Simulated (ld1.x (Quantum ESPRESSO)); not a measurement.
# Selenium: generating and testing a TM potential

Task: generate the file, and judge it by its errors in other configurations, its logarithmic derivatives, its ghosts and its cutoff.

The numbers are computed with ld1.x (Quantum ESPRESSO) 7.5 (PBE, scalar-relativistic, spin-unpolarised reference atom).

### 1 Settings

The settings as typed:

```
element                 : selenium (Se, Z = 34)
type                    : norm-conserving Troullier–Martins (Kleinman–Bylander form)
frozen core             : [Ar] 3d10
valence charge          : 6
reference configuration : 4s2 4p4
partial waves           : 4p (bound): rc 1.25 bohr; 4d channel at 0.05 Ry: rc 1.35 bohr; 4s (bound): rc 1.60 bohr
local potential         : the s channel
core correction         : a·sin(br)/r model core, default radius (core density twice the valence density)
```

An earlier all-electron run gives the scale for the radii.

All-electron outer shells of the reference configuration (PBE, scalar-relativistic, ld1.x):

```
shell  level (eV)  outermost node (bohr)  outermost maximum (bohr)
   3p     -152.98                   0.21                      0.50
   3d      -53.12                      –                      0.45
   4s      -17.29                   0.70                      1.51
   4p       -6.51                   0.74                      1.82
```

### 2 Generation

The input, Se.in:

```
 &input
   title='Se', zed=34., rel=1, dft='PBE', iswitch=3,
   config='[Ar] 3d10 4s2 4p4 4d-2',
   nld=3, rlderiv=1.75, eminld=-3.0, emaxld=5.0, deld=0.02
 /
 &inputp
   pseudotype=2, tm=.true., lloc=0,
   nlcc=.true.,
   file_pseudopw='Se.UPF', file_wfcaegen='ae.wfc', file_wfcncgen='nc.wfc', file_beta='beta', file_chi='chi'
 /
3
4P  2  1   4.00   0.00  1.25  1.25  0.0
4D  3  2  -2.00   0.05  1.35  1.35  0.0
4S  1  0   2.00   0.00  1.60  1.60  0.0
 &test
   configts(1)='4s2 4p4'
 /
```

Started as:

```
$ ld1.x < Se.in > Se.out
```

What the program wrote to Se.out (without the banner and most projector matrices):

```text
     Program LD1 v.7.5
     --------------------------- All-electron run ----------------------------

     Se
     scalar relativistic calculation

     atomic number is 34.00
     dft =PBE   lsd =0 sic =0 latt =0  beta=0.20 tr2=1.0E-14
     Exchange-correlation= PBE
                           (   1   4   3   4   0   0   0)
     mesh =1211 r(mesh) =  99.34906 a.u. xmin = -7.00 dx = 0.01250
     1 Ry =  13.60569312 eV, c = 137.03599908

     n l     nl                  e(Ry)          e(Ha)          e(eV)
     1 0     1S 1( 2.00)      -919.1109      -459.5554    -12505.1404
     2 0     2S 1( 2.00)      -118.1270       -59.0635     -1607.1992
     2 1     2P 1( 6.00)      -103.8987       -51.9494     -1413.6139
     3 0     3S 1( 2.00)       -15.6929        -7.8465      -213.5132
     3 1     3P 1( 6.00)       -11.2438        -5.6219      -152.9802
     3 2     3D 1(10.00)        -3.9046        -1.9523       -53.1252
     4 0     4S 1( 2.00)        -1.2706        -0.6353       -17.2871
     4 1     4P 1( 4.00)        -0.4786        -0.2393        -6.5114

     final scf error:  7.2E-15 reached in  37 iterations

     Etot =   -4859.930912 Ry,   -2429.965456 Ha,  -66122.728588 eV

     Ekin =    4959.210068 Ry,    2479.605034 Ha,   67473.490323 eV
     Encl =  -11716.142983 Ry,   -5858.071491 Ha, -159406.246009 eV
     Eh   =    2072.608841 Ry,    1036.304420 Ha,   28199.279851 eV
     Exc  =    -175.606838 Ry,     -87.803419 Ha,   -2389.252753 eV

     normalization and overlap integrals

     s(1S/1S) =  1.000000  <r> =   0.0441  <r2> =    0.0026  r(max) =   0.0287
     s(2S/2S) =  1.000000  <r> =   0.1959  <r2> =    0.0453  r(max) =   0.1651
     s(2P/2P) =  1.000000  <r> =   0.1711  <r2> =    0.0359  r(max) =   0.1318
     s(3S/3S) =  1.000000  <r> =   0.5740  <r2> =    0.3794  r(max) =   0.5021
     s(3P/3P) =  1.000000  <r> =   0.5896  <r2> =    0.4078  r(max) =   0.5021
     s(3D/3D) =  1.000000  <r> =   0.6306  <r2> =    0.4978  r(max) =   0.4544
     s(4S/4S) =  1.000000  <r> =   1.7954  <r2> =    3.7077  r(max) =   1.5085
     s(4P/4P) =  1.000000  <r> =   2.3024  <r2> =    6.2781  r(max) =   1.8196

     ------------------------ End of All-electron run ------------------------

     --------------------- Generating NC pseudopotential ---------------------

      Generating local pot.: lloc=0, matching radius rcloc =   1.6000

      Computing core charge for nlcc:

       r > 1.15 : true rho core
       r < 1.15 : rho core = a sin(br)/r    a=   7.43  b=   2.35

      Integrated core pseudo-charge :   4.72

      Wfc   4P  rcut= 1.251  Using Troullier-Martins method

      Wfc   4D  rcut= 1.348  Using Troullier-Martins method

     ------------------- End of pseudopotential generation -------------------

     [... the all-electron block is printed once more ...]


     Computing logarithmic derivative in   1.74178
     Computing logarithmic derivative in   1.74178
     Computing the partial wave expansion
       no projector for channel:   0
     R is outside the sphere for l=    1 j= 0.00
     R is outside the sphere for l=    2 j= 0.00

     ---------------------- Testing the pseudopotential ----------------------

     Se
     scalar relativistic calculation

     atomic number is 34.00   valence charge is  6.00
     dft =PBE   lsd =0 sic =0 latt =0  beta=0.20 tr2=1.0E-14
     mesh =1211 r(mesh) =  99.34906 xmin = -7.00 dx = 0.01250

     n l     nl             e AE (Ry)        e PS (Ry)    De AE-PS (Ry)
     1 0     4S   1( 2.00)       -1.27058       -1.27059        0.00001
     2 1     4P   1( 4.00)       -0.47858       -0.47856       -0.00002

     eps = 4.6E-15  iter =  6

     Etot =   -4859.930912 Ry,   -2429.965456 Ha,  -66122.728588 eV
     Etotps =   -25.288716 Ry,     -12.644358 Ha,    -344.070508 eV

     Ekin =       6.435057 Ry,       3.217529 Ha,      87.553411 eV
     Encl =     -35.370573 Ry,     -17.685286 Ha,    -481.241162 eV
     Ehrt =      15.307974 Ry,       7.653987 Ha,     208.275593 eV
     Ecxc =     -11.067367 Ry,      -5.533683 Ha,    -150.579196 eV
     (Ecc =      -6.436780 Ry,      -3.218390 Ha,     -87.576847 eV)
     Epseu=      -0.593807 Ry,      -0.296903 Ha,      -8.079155 eV

     ---------------------- End of pseudopotential test ----------------------
```

It took 1.1 s on 1 thread of Neoverse-V2, shared host. (Generation and the later configuration tests together.)

Partial waves on a coarse radial grid (AE all-electron, PS pseudo):

| r (bohr) | 4s AE | 4s PS | 4p AE | 4p PS |
| --- | --- | --- | --- | --- |
| 0.080 | 0.1280 | 0.0213 | 0.1784 | 0.0101 |
| 0.160 | 0.2218 | 0.0435 | 0.1163 | 0.0380 |
| 0.240 | -0.0295 | 0.0679 | -0.0794 | 0.0775 |
| 0.320 | -0.2782 | 0.0953 | -0.2369 | 0.1199 |
| 0.400 | -0.3951 | 0.1271 | -0.3064 | 0.1573 |
| 0.480 | -0.3812 | 0.1646 | -0.2964 | 0.1853 |
| 0.560 | -0.2779 | 0.2088 | -0.2318 | 0.2043 |
| 0.640 | -0.1269 | 0.2607 | -0.1359 | 0.2181 |
| 0.720 | 0.0410 | 0.3207 | -0.0261 | 0.2326 |
| 0.800 | 0.2056 | 0.3883 | 0.0860 | 0.2536 |
| 0.880 | 0.3555 | 0.4618 | 0.1934 | 0.2857 |
| 0.960 | 0.4850 | 0.5382 | 0.2918 | 0.3318 |
| 1.040 | 0.5920 | 0.6132 | 0.3792 | 0.3909 |
| 1.120 | 0.6768 | 0.6822 | 0.4550 | 0.4566 |
| 1.200 | 0.7410 | 0.7406 | 0.5193 | 0.5193 |
| 1.280 | 0.7868 | 0.7855 | 0.5727 | 0.5727 |
| 1.360 | 0.8164 | 0.8157 | 0.6159 | 0.6159 |
| 1.440 | 0.8321 | 0.8320 | 0.6498 | 0.6498 |
| 1.520 | 0.8362 | 0.8362 | 0.6752 | 0.6752 |
| 1.600 | 0.8306 | 0.8306 | 0.6932 | 0.6932 |
| 1.680 | 0.8170 | 0.8170 | 0.7046 | 0.7046 |
| 1.760 | 0.7972 | 0.7972 | 0.7101 | 0.7101 |
| 1.840 | 0.7726 | 0.7726 | 0.7107 | 0.7107 |
| 1.920 | 0.7442 | 0.7442 | 0.7070 | 0.7070 |
| 2.000 | 0.7133 | 0.7133 | 0.6997 | 0.6997 |
| 2.080 | 0.6807 | 0.6807 | 0.6895 | 0.6895 |

### 3 Transferability test

The input, Se.test.in:

```
 &input
   title='Se', zed=34., rel=1, dft='PBE', iswitch=2,
   config='[Ar] 3d10 4s2 4p4 4d-2'
 /
 &test
   file_pseudo='Se.UPF', nconf=8,
   configts(1)='4s2 4p4',
   configts(2)='4s2 4p3',
   configts(3)='4s2 4p2',
   configts(4)='4s2 4p1',
   configts(5)='4s2 4p3.5',
   configts(6)='4s1 4p4',
   configts(7)='4s2 4p4.3',
   configts(8)='4s0 4p6'
 /
```

Started as:

```
$ ld1.x < Se.test.in > Se.test.out
```

Se.test.out, the pseudopotential blocks:

```text
     ---------------------- Testing the pseudopotential ----------------------

     Se
     scalar relativistic calculation

     atomic number is 34.00   valence charge is  6.00
     dft =PBE   lsd =0 sic =0 latt =0  beta=0.20 tr2=1.0E-14
     mesh =1211 r(mesh) =  99.34906 xmin = -7.00 dx = 0.01250

     n l     nl             e AE (Ry)        e PS (Ry)    De AE-PS (Ry)
     1 0     4S   1( 2.00)       -1.27058       -1.27059        0.00001
     2 1     4P   1( 4.00)       -0.47858       -0.47856       -0.00002

     eps = 3.8E-15  iter =  6

     Etot =   -4859.930912 Ry,   -2429.965456 Ha,  -66122.728588 eV
     Etotps =   -25.288716 Ry,     -12.644358 Ha,    -344.070505 eV

     Ekin =       6.435057 Ry,       3.217529 Ha,      87.553413 eV
     Encl =     -35.370573 Ry,     -17.685286 Ha,    -481.241159 eV
     Ehrt =      15.307974 Ry,       7.653987 Ha,     208.275592 eV
     Ecxc =     -11.067367 Ry,      -5.533683 Ha,    -150.579195 eV
     (Ecc =      -6.436780 Ry,      -3.218390 Ha,     -87.576847 eV)
     Epseu=      -0.593807 Ry,      -0.296903 Ha,      -8.079155 eV

     ---------------------- End of pseudopotential test ----------------------

     ---------------------- Testing the pseudopotential ----------------------

     Se
     [...]
     n l     nl             e AE (Ry)        e PS (Ry)    De AE-PS (Ry)
     1 0     4S   1( 2.00)       -1.97407       -1.97521        0.00114
     2 1     4P   1( 3.00)       -1.13236       -1.13291        0.00056

     eps = 7.8E-15  iter = 10

     Etot =   -4859.133820 Ry,   -2429.566910 Ha,  -66111.883602 eV
     Etotps =   -24.491291 Ry,     -12.245645 Ha,    -333.220984 eV
     dEtot_ae =       0.797092 Ry
     dEtot_ps =       0.797425 Ry,   Delta E=      -0.000333 Ry

     [...]
     ---------------------- End of pseudopotential test ----------------------

     ---------------------- Testing the pseudopotential ----------------------

     Se
     [...]
     n l     nl             e AE (Ry)        e PS (Ry)    De AE-PS (Ry)
     1 0     4S   1( 2.00)       -2.76610       -2.76973        0.00363
     2 1     4P   1( 2.00)       -1.87154       -1.87351        0.00197

     eps = 2.1E-16  iter =  8

     Etot =   -4857.638255 Ry,   -2428.819128 Ha,  -66091.535400 eV
     Etotps =   -22.994309 Ry,     -11.497155 Ha,    -312.853514 eV
     dEtot_ae =       2.292657 Ry
     dEtot_ps =       2.294407 Ry,   Delta E=      -0.001750 Ry

     [...]
     ---------------------- End of pseudopotential test ----------------------

     ---------------------- Testing the pseudopotential ----------------------

     Se
     [...]
     n l     nl             e AE (Ry)        e PS (Ry)    De AE-PS (Ry)
     1 0     4S   1( 2.00)       -3.62504       -3.63288        0.00784  !
     2 1     4P   1( 1.00)       -2.67637       -2.68071        0.00433

     eps = 1.4E-16  iter =  7

     Etot =   -4855.369484 Ry,   -2427.684742 Ha,  -66060.667194 eV
     Etotps =   -20.722117 Ry,     -10.361058 Ha,    -281.938758 eV
     dEtot_ae =       4.561428 Ry
     dEtot_ps =       4.566599 Ry,   Delta E=      -0.005171 Ry

     [...]
     ---------------------- End of pseudopotential test ----------------------

     ---------------------- Testing the pseudopotential ----------------------

     Se
     [...]
     n l     nl             e AE (Ry)        e PS (Ry)    De AE-PS (Ry)
     1 0     4S   1( 2.00)       -1.60936       -1.60979        0.00043
     2 1     4P   1( 3.50)       -0.79310       -0.79328        0.00018

     eps = 7.7E-15  iter = 10

     Etot =   -4859.614169 Ry,   -2429.807084 Ha,  -66118.419074 eV
     Etotps =   -24.971887 Ry,     -12.485944 Ha,    -339.759837 eV
     dEtot_ae =       0.316743 Ry
     dEtot_ps =       0.316828 Ry,   Delta E=      -0.000085 Ry

     [...]
     ---------------------- End of pseudopotential test ----------------------

     ---------------------- Testing the pseudopotential ----------------------

     Se
     [...]
     n l     nl             e AE (Ry)        e PS (Ry)    De AE-PS (Ry)
     1 0     4S   1( 1.00)       -2.03685       -2.03977        0.00293
     2 1     4P   1( 4.00)       -1.18268       -1.18413        0.00145

     eps = 3.9E-15  iter =  8

     Etot =   -4858.285861 Ry,   -2429.142930 Ha,  -66100.346523 eV
     Etotps =   -23.642265 Ry,     -11.821133 Ha,    -321.669405 eV
     dEtot_ae =       1.645051 Ry
     dEtot_ps =       1.646450 Ry,   Delta E=      -0.001399 Ry

     [...]
     ---------------------- End of pseudopotential test ----------------------

     ---------------------- Testing the pseudopotential ----------------------

     Se
     [...]
     n l     nl             e AE (Ry)        e PS (Ry)    De AE-PS (Ry)
     1 0     4S   1( 2.00)       -1.08231       -1.08218       -0.00013
     2 1     4P   1( 4.30)       -0.30396       -0.30389       -0.00007

     eps = 5.4E-15  iter =  8

     Etot =   -4860.047981 Ry,   -2430.023990 Ha,  -66124.321392 eV
     Etotps =   -25.405790 Ry,     -12.702895 Ha,    -345.663380 eV
     dEtot_ae =      -0.117069 Ry
     dEtot_ps =      -0.117074 Ry,   Delta E=       0.000005 Ry

     [...]
     ---------------------- End of pseudopotential test ----------------------

     ---------------------- Testing the pseudopotential ----------------------

     Se
     [...]
     n l     nl             e AE (Ry)        e PS (Ry)    De AE-PS (Ry)
     1 0     4S   1( 0.00)       -1.38798       -1.39057        0.00259
     2 1     4P   1( 6.00)       -0.56637       -0.56731        0.00093

     eps = 6.1E-15  iter = 11

     Etot =   -4858.316587 Ry,   -2429.158293 Ha,  -66100.764575 eV
     Etotps =   -23.672715 Ry,     -11.836357 Ha,    -322.083690 eV
     dEtot_ae =       1.614325 Ry
     dEtot_ps =       1.616001 Ry,   Delta E=      -0.001676 Ry

     [...]
     ---------------------- End of pseudopotential test ----------------------
```

Energies count from the reference configuration 4s2 4p4; the error is all-electron less pseudo.

```tsv
valence configuration	charge	ΔE all-electron (eV)	error AE − PS (meV)
4s2 4p3	+1	10.845	-4.5
4s2 4p2	+2	31.193	-24
4s2 4p1	+3	62.061	-70
4s2 4p3.5	+0.5	4.310	-1.2
4s1 4p4	+1	22.382	-19
4s2 4p4.3	-0.3	-1.593	+0.1
4s0 4p6	0	21.964	-23
```

### 4 Logarithmic derivatives

Taken from the files of the generation run. The phase is arctan(r·u′/u) with u = r·R, unwrapped, with energies in Ry. A pole is an energy at which the radial function vanishes at the test radius. The pseudo phase is shifted by a multiple of π to meet the all-electron one at the reference energy. Levels narrower than the energy grid can be missing from the poles. The last column is the largest difference on the grid between −1 and +1 Ry.

```tsv
channel	radius (bohr)	reference (Ry)	poles AE	poles PS	window around the reference with phases within 0.05 rad (Ry)	largest difference near zero (rad)
s	1.74	-1.27	2.75	2.53	the whole range	0.006
p	1.74	-0.48	4.63	4.84	the whole range	0.006
d	1.74	0.05	none	none	-2.9 to 2.2	0.002
```

Phases (rad) along the scan:

| E (Ry) | s AE | s PS | d AE | d PS |
| --- | --- | --- | --- | --- |
| -3.00 | 0.898 | 0.894 | 1.335 | 1.401 |
| -2.52 | 0.700 | 0.696 | 1.297 | 1.318 |
| -2.04 | 0.354 | 0.351 | 1.265 | 1.274 |
| -1.56 | -0.177 | -0.177 | 1.231 | 1.236 |
| -1.08 | -0.694 | -0.694 | 1.193 | 1.195 |
| -0.60 | -1.021 | -1.023 | 1.146 | 1.146 |
| -0.12 | -1.211 | -1.214 | 1.084 | 1.084 |
| 0.36 | -1.328 | -1.333 | 1.000 | 1.000 |
| 0.84 | -1.406 | -1.413 | 0.876 | 0.878 |
| 1.32 | -1.463 | -1.471 | 0.684 | 0.693 |
| 1.80 | -1.506 | -1.516 | 0.373 | 0.400 |
| 2.28 | -1.542 | -1.554 | -0.080 | -0.026 |
| 2.76 | -1.571 | -1.586 | -0.551 | -0.485 |
| 3.24 | -1.597 | -1.615 | -0.890 | -0.831 |
| 3.72 | -1.620 | -1.643 | -1.101 | -1.052 |
| 4.20 | -1.642 | -1.670 | -1.235 | -1.193 |
| 4.68 | -1.664 | -1.699 | -1.325 | -1.289 |

### 5 Plane-wave convergence, by spherical Bessel functions

This step uses the generator's waves and projectors in a separate script. Basis: spherical Bessel functions vanishing at 20 bohr, q² up to the cutoff; potential fixed at the reference.

All-electron valence levels (Ry): 4p -0.4786, 4s -1.2706. The lowest levels of each channel (Ry) by cutoff; the last column sums, over occupied levels, occupation times the distance from the level at 400 Ry. A positive value at high cutoff is not a bound level.

| cutoff (Ry) | p #1 | p #2 | d #1 | s #1 | f #1 | Σ f·Δε (mRy) |
| --- | --- | --- | --- | --- | --- | --- |
| 8 | -0.4594 | 0.0293 | 0.0659 | -1.1365 | 0.1158 | 344.8 |
| 15 | -0.4749 | 0.0288 | 0.0658 | -1.2478 | 0.1158 | 60.4 |
| 21 | -0.4918 | 0.0283 | 0.0658 | -1.2616 | 0.1158 | 70.8 |
| 35 | -0.5235 | 0.0273 | 0.0657 | -1.2655 | 0.1158 | 189.8 |
| 45 | -0.6060 | 0.0238 | 0.0657 | -1.2693 | 0.1158 | 512.3 |
| 60 | -3.6949 | -0.4628 | 0.0657 | -1.2703 | 0.1158 | 63.5 |
| 80 | -5.3994 | -0.4779 | 0.0656 | -1.2704 | 0.1158 | 3.1 |
| 110 | -5.4594 | -0.4782 | 0.0643 | -1.2706 | 0.1158 | 1.6 |
| 140 | -5.4721 | -0.4783 | -1.5708 | -1.2706 | 0.1158 | 1.2 |
| 160 | -5.4844 | -0.4783 | -2.5553 | -1.2706 | 0.1158 | 0.9 |
| 200 | -5.5103 | -0.4785 | -3.2990 | -1.2706 | 0.1158 | 0.4 |
| 400 | -5.5368 | -0.4786 | -3.3700 | -1.2706 | 0.1158 | 0.0 |

The sum stays within 10 mRy from 80 Ry and within 1 mRy from 160 Ry. The sum leaves out empty levels, which can need more. Ghost test: ghost states, bound below the all-electron valence or empty levels of the same l: p at -75.3 eV, d at -45.9 eV.

### 6 Summary of results

| quantity | value |
| --- | --- |
| cutoffs for 10 and 1 mRy, occupied levels | 80 Ry and 160 Ry |
| bound ghosts | p at -75.33 eV, d at -45.85 eV |
| largest test error (AE − PS) | -70 meV, for 4s2 4p1 |
| largest phase difference near zero energy, channels read | 0.006 rad |

What this shows: It has a bound ghost (p, d), a state that the atom doesn't have, and that rules the file out. By total energies transferability is fair: the largest error is 70 meV on 62.1 eV, for 4s2 4p1. That test lies far up in energy; among those under 40 eV, nearer to bonding, the largest error is 24 meV. The potential is hard: the looser tolerance needs 80 Ry. The slowest occupied level is 4p: taken alone it needs 80 Ry to come within 1 mRy, against 50 Ry for 4s. Near zero energy the phases of the channels with partial waves agree within 0.006 rad. All of this concerns the isolated atom, not yet a solid.
